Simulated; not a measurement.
# In2SbN: one candidate of a structure search

The task: take a trial cell of In2SbN to zero force and stress.

Method: DFT PBE, scalar-relativistic, plane waves, PAW.

## 1. The starting structure

The structure is cubic, space group Fd-3m (No. 227). The conventional cell has a = 8.396 Å, b = 8.396 Å, c = 8.396 Å, α = 90.00°, β = 90.00°, γ = 90.00°. In (site symmetry -3m) is surrounded by 2 Sb at 1.82 Å. Around Sb (site symmetry -43m) lie 4 In at 1.82 Å. 

As a file:

```cif
data_structure
_symmetry_space_group_name_H-M 'Fd-3m:1'
_symmetry_Int_Tables_number 227
_cell_length_a 8.3962
_cell_length_b 8.3962
_cell_length_c 8.3962
_cell_angle_alpha 90.000
_cell_angle_beta 90.000
_cell_angle_gamma 90.000
_cell_volume 591.90
loop_
_atom_site_label
_atom_site_type_symbol
_atom_site_symmetry_multiplicity
_atom_site_Wyckoff_symbol
_atom_site_fract_x
_atom_site_fract_y
_atom_site_fract_z
_atom_site_occupancy
In1 In 16 c 0.12500 0.12500 0.12500 1
Sb1 Sb 8 a 0.50000 0.00000 0.50000 1
N1 N 8 b 0.00000 0.00000 0.50000 1
```

A structure generator made this guess: species swapped into a database cell of RbAlO2 (Fd-3m, No. 227), with N on the Rb sites, Sb on the Al sites and In on the O sites. Its size is a rough estimate.

## 2. A first look at the guess

The input, input.yaml:

```yaml
crystal:
  lattice:
    - [0.0, 4.19809365, 4.19809365]
    - [4.19809365, 0.0, 4.19809365]
    - [4.19809365, 4.19809365, 0.0]
  atoms:
    - { symbol: In, position: [0.625, 0.625, 0.625] }
    - { symbol: In, position: [0.125, 0.625, 0.625] }
    - { symbol: In, position: [0.625, 0.625, 0.125] }
    - { symbol: In, position: [0.625, 0.125, 0.625] }
    - { symbol: Sb, position: [0.5, 0.5, 0.5] }
    - { symbol: Sb, position: [0.75, 0.75, 0.75] }
    - { symbol: "N", position: [0.0, 0.0, 0.0] }
    - { symbol: "N", position: [0.25, 0.25, 0.25] }
basis:
  ecutwfc: 420
kpoints:
  mp_grid: { grid: [4, 4, 4] }
hamiltonian:
  xc: pbe
scf:
  occupations: { method: gaussian, width: 0.1 }
  lower_state_search: "off"
output:
  forces: true
  stress: true
  eigenvalues: true
```

The run is started by

```
$ dft run input.yaml --threads 1 --pin off --max-ram 2560MiB --backend cpu --events-out ev --progress --plain --runs-dir out
```

What it wrote (excerpt; [...] marks lines left out):

```text
Warning: RAYON_NUM_THREADS=1 ignored (pool sized by the plan → 1); use --threads N
[...]
Pseudopotentials: kind: paw
Pseudopotential: In, paw, valence charge 13, recommended cutoff 420 eV (normal), In.paw
Pseudopotential: Sb, paw, valence charge 15, recommended cutoff 420 eV (normal), Sb.paw
Pseudopotential: N, paw, valence charge 5, recommended cutoff 420 eV (normal), N.paw
Functional definition: PBE
[...]
Crystal: 8 atoms, lattice volume = 147.974 Å³
Basis set: ecut = 420 eV, 2891 PW (Γ), exchange–correlation on 80×80×80 points (8 copies of the dense FFT grid, shifted against one another)
Bands: 56, of which v1, the nominal top of the filled ones, is band 46 counted from 1 (45 counted from 0)
Symmetry: 48 space group operations
Space group: Fd-3m (ITA 227), of the structure as read, at distance tolerance 5.3e-5 Å
k-points: 8 of 64
[...]
SCF iter   1: F=—  HF=-36021.185683 eV  |F-HF|=—  |Δ(HF+E_count)|=         —  Δρ=6.77e-2  dr2=1.65e1  ethr=1.77e-3  ⟨swp⟩=10.1  Hψ=2653  notcnv=0  defer=7
[...]
SCF iter  10: F=-36019.366180 eV  HF=-36019.366180 eV  |F-HF|=6.26e-9  |Δ(HF+E_count)|=   3.95e-8  Δρ=2.48e-6  dr2=1.06e-8  ethr=1.09e-10  ⟨swp⟩=18.5  Hψ=2580  notcnv=0
[...]
SCF converged after 10 iterations
Free energy (F): -36019.366180 eV
[...]
E sigma→0 (E₀):  -36019.342914 eV
Entropy (-TS):   -0.046532 eV (-5.816 meV/atom)
Fermi energy:    12.926296 eV
[...]
--- Forces (eV/Å), atoms counted from 1 ---
  atom   1  In     0.00000000    -0.00000000     0.00000000
  atom   2  In     0.00000000    -0.00000000    -0.00000000
  atom   3  In     0.00000000    -0.00000000     0.00000000
  atom   4  In     0.00000000    -0.00000000     0.00000000
  atom   5  Sb     0.00000000    -0.00000000     0.00000000
  atom   6  Sb     0.00000000    -0.00000000     0.00000000
  atom   7  N      0.00000000     0.00000000     0.00000000
  atom   8  N     -0.00000000    -0.00000000    -0.00000000
[...]
--- Stress (GPa, compression-positive) ---
      238.773230       0.000000      -0.000000
        0.000000     238.773230       0.000000
        0.000000      -0.000000     238.773230
  P = ⅓ Tr σ = 238.7732 GPa (2387.732 kbar)
--- Band table (eV; the first three rows and the last of 8) ---
[...]
```

Run time: 11 s. Hardware: 1 thread of Intel Xeon at 2.50GHz (Skylake/Cascade Lake), shared host; peak memory 0.45 GiB.

Read-out: pressure 238.8 GPa, largest force 0.00 eV/Å, gap on this mesh none (metal). A cheap, loose relaxation comes first.

## 3. Coarse relaxation

input.yaml, as its differences from that of step 2:

```diff
@@ -27 +27,6 @@
   eigenvalues: true
+relax:
+  adjacent_minimum: "off"
+  f_tol: 0.04
+  max_steps: 70
+  cell: { stress_tol: 0.4 }
```

The run is started by

```
$ dft run input.yaml --threads 1 --pin off --max-ram 2560MiB --backend cpu --events-out ev --progress --plain --runs-dir out
```

What it wrote:

```text
Warning: RAYON_NUM_THREADS=1 ignored (pool sized by the plan → 1); use --threads N
Engine: dft, x86_64-unknown-linux-gnu
[... 5 set-up lines as earlier in the session ...]
  parameter kappa = 0.804
  parameter beta = 0.06672455060314922
  exchange = pbe_x(kappa = kappa, mu = beta*pi^2/3)
  correlation = pbe_c(beta = beta)
Crystal: 8 atoms, lattice volume = 147.974 Å³
Basis set: ecut = 420 eV, 2891 PW (Γ), exchange–correlation on 80×80×80 points (8 copies of the dense FFT grid, shifted against one another)
Bands: 56, of which v1, the nominal top of the filled ones, is band 46 counted from 1 (45 counted from 0)
[... 2 set-up lines as earlier in the session ...]
k-points: 8 of 64
Non-local potential: In, projectors of the file, l = 0: 2, l = 1: 2, l = 2: 2, l = 3: 2
Non-local potential: Sb, projectors of the file, l = 0: 2, l = 1: 2, l = 2: 2, l = 3: 2
Non-local potential: N, projectors of the file, l = 0: 2, l = 1: 2, l = 2: 1
PAW form: soft (Blöchl's): semilocal exchange-correlation on the pseudo side does not see the compensation charge
PAW one-centre angular grid: In, 590 points (default); XC on 64 Gauss nodes
PAW one-centre angular grid: Sb, 590 points (default); XC on 64 Gauss nodes
PAW one-centre angular grid: N, 110 points (default); XC on 64 Gauss nodes
Initial density: superposition of atomic densities (neutral atoms: chi_scale 0, normalization atom), corrected by the library's trained network
Initial wavefunctions: pseudopotential atomic-orbital guess
Functional: x = pbe(κ = 0.804, μ = 0.2195149727645171), c = pbe(β = 0.06672455060314922)
SCF iter   1: F=—  HF=-36021.185685 eV  |F-HF|=—  |Δ(HF+E_count)|=         —  Δρ=6.77e-2  dr2=1.65e1  ethr=1.77e-3  ⟨swp⟩=10.1  Hψ=2653  notcnv=0  defer=7
preconditioner: auto → LDOS  [insulator: Δε(μ)=0.466 eV  Ē_g=16.864 eV  σ=0.100 eV  W_gap=0.67  n_scr=50 (ndim 8)  ℏωp=25.9 eV  f_vac=0.022  D(μ)=5.48/eV (n_scr^D=50)  ε∞_Penn≈3.4  β→1.0]
SCF iter   2: F=—  HF=-36021.826344 eV  |F-HF|=—  |Δ(HF+E_count)|=   6.41e-1  Δρ=9.05e-2  dr2=2.98e1  ethr=1.77e-3  ⟨swp⟩=5.1  Hψ=907  notcnv=0  defer=23
preconditioner: auto → Kerker (q_TF=auto, 2.521 Å⁻¹)  [metal: Δε(μ)=0.030 eV  Ē_g=17.276 eV  σ=0.100 eV  W_gap=0.17  n_scr=50 (ndim 8)  ℏωp=25.8 eV  f_vac=0.000  D(μ)=11.07/eV (n_scr^D=136)  β→0.5]
SCF iter   3: F=—  HF=-36019.389732 eV  |F-HF|=—  |Δ(HF+E_count)|=    2.44e0  Δρ=1.31e-2  dr2=4.23e-1  ethr=1.77e-3  ⟨swp⟩=3.8  Hψ=706  notcnv=0  defer=22
SCF iter   4: F=—  HF=-36019.377975 eV  |F-HF|=—  |Δ(HF+E_count)|=   1.18e-2  Δρ=6.86e-3  dr2=1.67e-1  ethr=4.60e-4  ⟨swp⟩=2.0  Hψ=592  notcnv=0  defer=22
SCF iter   5: F=—  HF=-36019.366428 eV  |F-HF|=—  |Δ(HF+E_count)|=   1.15e-2  Δρ=9.38e-4  dr2=2.75e-3  ethr=1.82e-4  ⟨swp⟩=2.0  Hψ=506  notcnv=0  defer=22
SCF iter   6: F=—  HF=-36019.366224 eV  |F-HF|=—  |Δ(HF+E_count)|=   2.04e-4  Δρ=4.50e-4  dr2=4.01e-4  ethr=2.99e-6  ⟨swp⟩=3.0  Hψ=607  notcnv=0  defer=22
SCF iter   7: F=—  HF=-36019.366231 eV  |F-HF|=—  |Δ(HF+E_count)|=   7.02e-6  Δρ=9.51e-5  dr2=2.09e-5  ethr=4.36e-7  ⟨swp⟩=2.6  Hψ=548  notcnv=0  defer=22
SCF iter   8: F=—  HF=-36019.366180 eV  |F-HF|=—  |Δ(HF+E_count)|=   5.13e-5  Δρ=2.04e-5  dr2=1.96e-6  ethr=2.28e-8  ⟨swp⟩=2.9  Hψ=595  notcnv=0  defer=22
SCF iter   9: F=—  HF=-36019.366180 eV  |F-HF|=—  |Δ(HF+E_count)|=   4.64e-8  Δρ=6.98e-6  dr2=2.95e-7  ethr=2.13e-9  ⟨swp⟩=2.0  Hψ=522  notcnv=0  defer=22
SCF iter  10: F=-36019.366180 eV  HF=-36019.366180 eV  |F-HF|=6.65e-9  |Δ(HF+E_count)|=   4.01e-8  Δρ=2.54e-6  dr2=1.10e-8  ethr=1.09e-10  ⟨swp⟩=18.6  Hψ=2568  notcnv=0
SCF 1 converged in 10 iterations: F = -36019.366180 eV  dr2 = 1.10e-8
relax step   1: F+E_penalty+E_count = -36019.36618004 eV  Δ(F+E_penalty+E_count) = +0.000e0 eV  max|allowed force component| = 1.619e-17 eV/Å  Δτ_max = 0.0000 Å  P = +238.773 GPa  Ω = 147.974 Å³  (10 SCF iters, dr2 threshold 1.00e-7 eV, accepted)
[... from here on, the SCF cycles and remarks between the steps are left out ...]
relax step   2: F+E_penalty+E_count = -36046.66483592 eV  Δ(F+E_penalty+E_count) = -2.730e1 eV  max|allowed force component| = 1.116e-16 eV/Å  Δτ_max = 0.0000 Å  P = +154.562 GPa  Ω = 170.688 Å³  energy of the carried Pulay correction = -6.681e-2 eV  (7 SCF iters, dr2 threshold 8.00e-7 eV, accepted)
relax step   3: F+E_penalty+E_count = -36065.98103223 eV  Δ(F+E_penalty+E_count) = -1.932e1 eV  max|allowed force component| = 1.324e-16 eV/Å  Δτ_max = 0.0000 Å  P = +99.180 GPa  Ω = 195.614 Å³  energy of the carried Pulay correction = -1.301e-1 eV  (7 SCF iters, dr2 threshold 8.00e-7 eV, accepted)
relax step   4: F+E_penalty+E_count = -36079.18612647 eV  Δ(F+E_penalty+E_count) = -1.321e1 eV  max|allowed force component| = 1.058e-16 eV/Å  Δτ_max = 0.0000 Å  P = +62.230 GPa  Ω = 222.399 Å³  energy of the carried Pulay correction = -1.887e-1 eV  (7 SCF iters, dr2 threshold 8.00e-7 eV, accepted)
relax step   5: F+E_penalty+E_count = -36087.96277522 eV  Δ(F+E_penalty+E_count) = -8.777e0 eV  max|allowed force component| = 1.209e-16 eV/Å  Δτ_max = 0.0000 Å  P = +34.911 GPa  Ω = 252.020 Å³  energy of the carried Pulay correction = -2.448e-1 eV  (7 SCF iters, dr2 threshold 8.00e-7 eV, accepted)
relax step   6: F+E_penalty+E_count = -36092.58434615 eV  Δ(F+E_penalty+E_count) = -4.622e0 eV  max|allowed force component| = 8.363e-17 eV/Å  Δτ_max = 0.0000 Å  P = +12.427 GPa  Ω = 284.160 Å³  energy of the carried Pulay correction = -2.973e-1 eV  (7 SCF iters, dr2 threshold 8.00e-7 eV, accepted)
relax step   7: F+E_penalty+E_count = -36093.31699069 eV  Δ(F+E_penalty+E_count) = -7.326e-1 eV  max|allowed force component| = 6.016e-17 eV/Å  Δτ_max = 0.0000 Å  P = -0.982 GPa  Ω = 305.666 Å³  energy of the carried Pulay correction = -3.285e-1 eV  (6 SCF iters, dr2 threshold 8.00e-7 eV, accepted)
relax step   8: F+E_penalty+E_count = -36093.32419748 eV  Δ(F+E_penalty+E_count) = -7.207e-3 eV  max|allowed force component| = 6.361e-17 eV/Å  Δτ_max = 0.0000 Å  P = +0.057 GPa  Ω = 303.981 Å³  energy of the carried Pulay correction = -3.261e-1 eV  (4 SCF iters, dr2 threshold 8.00e-7 eV, accepted)
relax step   9: F+E_penalty+E_count = -36098.71405423 eV  Δ(F+E_penalty+E_count) = -5.390e0 eV  max|allowed force component| = 6.363e-17 eV/Å  Δτ_max = 0.0000 Å  P = +19.928 GPa  Ω = 303.981 Å³  stress off target by 1.99e1 GPa  SCF on the basis re-selected at this cell (its energy is not comparable with the rows above)  (9 SCF iters)
relax step  10: F+E_penalty+E_count = -36102.06015761 eV  Δ(F+E_penalty+E_count) = -3.346e0 eV  max|allowed force component| = 3.824e-17 eV/Å  Δτ_max = 0.0000 Å  P = +13.142 GPa  Ω = 337.261 Å³  energy of the carried Pulay correction = -2.664e-2 eV  (9 SCF iters, dr2 threshold 8.00e-7 eV, accepted)
relax step  11: F+E_penalty+E_count = -36104.58367683 eV  Δ(F+E_penalty+E_count) = -2.524e0 eV  max|allowed force component| = 8.168e-18 eV/Å  Δτ_max = 0.0000 Å  P = +8.428 GPa  Ω = 376.147 Å³  energy of the carried Pulay correction = -7.215e-2 eV  (8 SCF iters, dr2 threshold 8.00e-7 eV, accepted)
relax step  12: F+E_penalty+E_count = -36106.27856743 eV  Δ(F+E_penalty+E_count) = -1.695e0 eV  max|allowed force component| = 3.672e-17 eV/Å  Δτ_max = 0.0000 Å  P = +5.246 GPa  Ω = 417.303 Å³  energy of the carried Pulay correction = -1.138e-1 eV  (8 SCF iters, dr2 threshold 8.00e-7 eV, accepted)
relax step  13: F+E_penalty+E_count = -36107.30917204 eV  Δ(F+E_penalty+E_count) = -1.031e0 eV  max|allowed force component| = 8.269e-17 eV/Å  Δτ_max = 0.0000 Å  P = +2.272 GPa  Ω = 463.194 Å³  energy of the carried Pulay correction = -1.529e-1 eV  (8 SCF iters, dr2 threshold 8.00e-7 eV, accepted)
relax step  14: F+E_penalty+E_count = -36107.53298038 eV  Δ(F+E_penalty+E_count) = -2.238e-1 eV  max|allowed force component| = 4.930e-17 eV/Å  Δτ_max = 0.0000 Å  P = -0.353 GPa  Ω = 505.590 Å³  energy of the carried Pulay correction = -1.837e-1 eV  (8 SCF iters, dr2 threshold 8.00e-7 eV, accepted)
relax step  15: F+E_penalty+E_count = -36108.54072564 eV  Δ(F+E_penalty+E_count) = -1.008e0 eV  max|allowed force component| = 4.409e-17 eV/Å  Δτ_max = 0.0000 Å  P = +2.209 GPa  Ω = 505.590 Å³  stress off target by 2.21e0 GPa  SCF on the basis re-selected at this cell (its energy is not comparable with the rows above)  (9 SCF iters)
relax step  16: F+E_penalty+E_count = -36108.95615000 eV  Δ(F+E_penalty+E_count) = -4.154e-1 eV  max|allowed force component| = 8.457e-17 eV/Å  Δτ_max = 0.0000 Å  P = +1.324 GPa  Ω = 545.200 Å³  energy of the carried Pulay correction = -1.526e-2 eV  (8 SCF iters, dr2 threshold 8.00e-7 eV, accepted)
relax step  17: F+E_penalty+E_count = -36109.21917175 eV  Δ(F+E_penalty+E_count) = -2.630e-1 eV  max|allowed force component| = 3.845e-17 eV/Å  Δτ_max = 0.0000 Å  P = +0.453 GPa  Ω = 599.629 Å³  energy of the carried Pulay correction = -4.765e-2 eV  (8 SCF iters, dr2 threshold 8.00e-7 eV, accepted)
relax step  18: F+E_penalty+E_count = -36109.24645774 eV  Δ(F+E_penalty+E_count) = -2.729e-2 eV  max|allowed force component| = 3.860e-17 eV/Å  Δτ_max = 0.0000 Å  P = -0.006 GPa  Ω = 635.387 Å³  energy of the carried Pulay correction = -6.878e-2 eV  (8 SCF iters, dr2 threshold 5.13e-7 eV, accepted)
relax step  19: F+E_penalty+E_count = -36109.32946096 eV  Δ(F+E_penalty+E_count) = -8.300e-2 eV  max|allowed force component| = 3.983e-17 eV/Å  Δτ_max = 0.0000 Å  P = +0.097 GPa  Ω = 635.387 Å³  stress off target by 9.69e-2 GPa  SCF on the basis re-selected at this cell (its energy is not comparable with the rows above)  (8 SCF iters)
basis re-selected at this cell: Δ(F+E_penalty+E_count) = -8.300e-2 eV, ΔP = +0.102 GPa vs the last step (what re-selecting the basis moved, of the pressure what is left beyond the Pulay correction that the steps carried, after the strain that the cell walked since its last selection, with what the two solves' SCF thresholds leave and, on support functions, any second-order correction that the steps lacked; it is no measure of the basis error at this ecutwfc). The dense FFT grid was sized anew with the basis: this SCF ran on 72×72×72 points, the steps before it on 60×60×60, so part of this shift can come from that change (see relax.cell in the input reference). This SCF's stress stands 9.69e-2 GPa from its target on what of the cell is left free (relax.cell.stress_tol is 4.00e-1 GPa) and its largest allowed force component is 3.98e-17 eV/Å (relax.f_tol is 4.00e-2 eV/Å): within both
SCF converged after 8 iterations
Free energy (F): -36109.329461 eV
Harris-Foulkes:  -36109.329461 eV  (|F-HF|=1.82e-10)
Internal energy: -36109.025276 eV  (E = F + TS)
E sigma→0 (E₀):  -36109.177369 eV
Entropy (-TS):   -0.304185 eV (-38.023 meV/atom)
Fermi energy:    -0.287989 eV
--- Per-component energies (eV) ---
  E_band       = -1345.938929
  E_kinetic    = 1605.648413
  E_local      = -15745.571750  (includes V_loc(G=0)·N_el)
  E_nonlocal   = 2282.308796
  E_hartree    = 6719.199791
  E_xc         = -1244.578440
  E_vxc        = -720.941559  (∫ρ·V_xc dr)
  E_paw        = -26002.269840  (= ΣΔE_a)
  E_vpaw       = -2205.782038  (= ΣTr[D̂ρ^β])
  E_aug_tail   = 0.000256  (compensation charges beyond the density's cutoff)
  E_ewald      = -3723.762502
  E_smearing   = -0.304185  (= −TS)
  E_closure    = 0.000000  (closes the sum)
  Σ components = -36109.329461   (vs F -36109.329461, Δ=0.00e0)
--- Forces (eV/Å), atoms counted from 1 ---
  atom   1  In    -0.00000000    -0.00000000    -0.00000000
  atom   2  In    -0.00000000     0.00000000    -0.00000000
  atom   3  In    -0.00000000     0.00000000     0.00000000
  atom   4  In    -0.00000000     0.00000000     0.00000000
  atom   5  Sb     0.00000000     0.00000000     0.00000000
  atom   6  Sb     0.00000000    -0.00000000    -0.00000000
  atom   7  N      0.00000000    -0.00000000     0.00000000
  atom   8  N      0.00000000    -0.00000000    -0.00000000
  max |Σ_I F_I| component: 2.37e-17 eV/Å
--- Stress (GPa, compression-positive) ---
        0.096883       0.000000       0.000000
       -0.000000       0.096883       0.000000
        0.000000       0.000000       0.096883
  P = ⅓ Tr σ = 0.0969 GPa (0.969 kbar)
--- Band table (eV; the first three rows and the last of 8) ---
  k-point 0: bands = ["-29.2426", "-29.2426", "-29.2426", "-29.2414", "-29.2414", "-29.2414", "-29.2332", "-29.2332", "-29.2331", "-29.2331", "-15.4437", "-15.4184", "-15.4184", "-15.4184", "-15.4179", "-15.4179", "-15.4162", "-15.4162", "-15.4162", "-15.3671", "-15.3671", "-15.3671", "-15.3385", "-15.3385", "-15.3364", "-15.3364", "-15.3364", "-15.3296", "-15.3296", "-15.3296", "-11.5873", "-11.5851", "-9.8577", "-9.6556", "-5.6516", "-5.6516", "-5.6516", "-3.3141", "-2.9633", "-2.9633", "-2.9633", "-0.3234", "-0.3234", "-0.3234", "-0.2966", "-0.2966", "-0.2966", "0.3953", "0.3953", "0.5240", "0.5240", "0.5240", "1.0586", "1.0586", "1.0586", "1.9666"]
[... 3 lines left out ...]
--- Relaxed structure (16 steps of the walk, 16 accepted, 3 SCFs on fresh bases) ---
  F+E_penalty+E_count = -36109.32946096 eV   max|allowed force component| = 3.983e-17 eV/Å   (the final SCF, on the basis selected at the relaxed cell)
  cell:  # Å, volume = 635.3871 Å³
    - [2.2069332771688126e-33, 6.823430767572412, 6.823430767572412]
    - [6.823430767572412, -5.162249056248254e-33, 6.823430767572412]
    - [6.823430767572412, 6.823430767572412, -9.10160829375975e-33]
  atoms:
    - { symbol: In, position: [0.6250000000000001, 0.6250000000000001, 0.6250000000000001] }
    - { symbol: In, position: [0.12499999999999989, 0.6250000000000001, 0.625] }
    - { symbol: In, position: [0.6250000000000001, 0.6250000000000001, 0.12499999999999989] }
    - { symbol: In, position: [0.6250000000000001, 0.12499999999999989, 0.625] }
    - { symbol: Sb, position: [0.5, 0.5, 0.5] }
    - { symbol: Sb, position: [0.7499999999999999, 0.7499999999999999, 0.7499999999999999] }
    - { symbol: N, position: [1.0344555871888971e-34, 1.230777618381921e-34, -3.916359215952205e-34] }
    - { symbol: N, position: [0.25, 0.25, 0.25] }
```

It took 7.3 min on 1 thread of Intel Xeon at 2.50GHz (Skylake/Cascade Lake), shared host; peak memory 0.96 GiB.

Relaxation path:

```
step  E - E(step 1) (eV/cell)  largest force component (eV/Å)  pressure (GPa)  volume (Å³)
   1                   0.0000                          0.0000          238.77       147.97
   2                 -27.2987                          0.0000          154.56       170.69
   3                 -46.6149                          0.0000           99.18       195.61
   4                 -59.8199                          0.0000           62.23       222.40
   5                 -68.5966                          0.0000           34.91       252.02
   6                 -73.2182                          0.0000           12.43       284.16
   7                 -73.9508                          0.0000           -0.98       305.67
   8                 -73.9580                          0.0000            0.06       303.98
   9                 -79.3479                          0.0000           19.93       303.98
  10                 -82.6940                          0.0000           13.14       337.26
  11                 -85.2175                          0.0000            8.43       376.15
  12                 -86.9124                          0.0000            5.25       417.30
  13                 -87.9430                          0.0000            2.27       463.19
  14                 -88.1668                          0.0000           -0.35       505.59
  15                 -89.1745                          0.0000            2.21       505.59
  16                 -89.5900                          0.0000            1.32       545.20
  17                 -89.8530                          0.0000            0.45       599.63
  18                 -89.8803                          0.0000           -0.01       635.39
  19                 -89.9633                          0.0000            0.10       635.39
```

Step 1 is the start. Steps 9, 15, 19 each repeat the geometry before them on a plane-wave basis chosen anew, so the energy can jump there without any move.

Lengths and angles in the start's conventional setting:

|  | before | after | change |
| --- | --- | --- | --- |
| a (Å) | 8.396 | 13.647 | +62.5 % |
| b (Å) | 8.396 | 13.647 | +62.5 % |
| c (Å) | 8.396 | 13.647 | +62.5 % |
| volume (Å³/atom) | 18.50 | 79.42 | +329.4 % |
| shortest distance (Å) | 1.818 | 2.955 | +62.5 % |
| space group (0.01 Å) | Fd-3m | Fd-3m | same |

Forces and stress were held to the start's 48 operations: a distortion of lower symmetry was not tested.

[end of part 1 of 2]
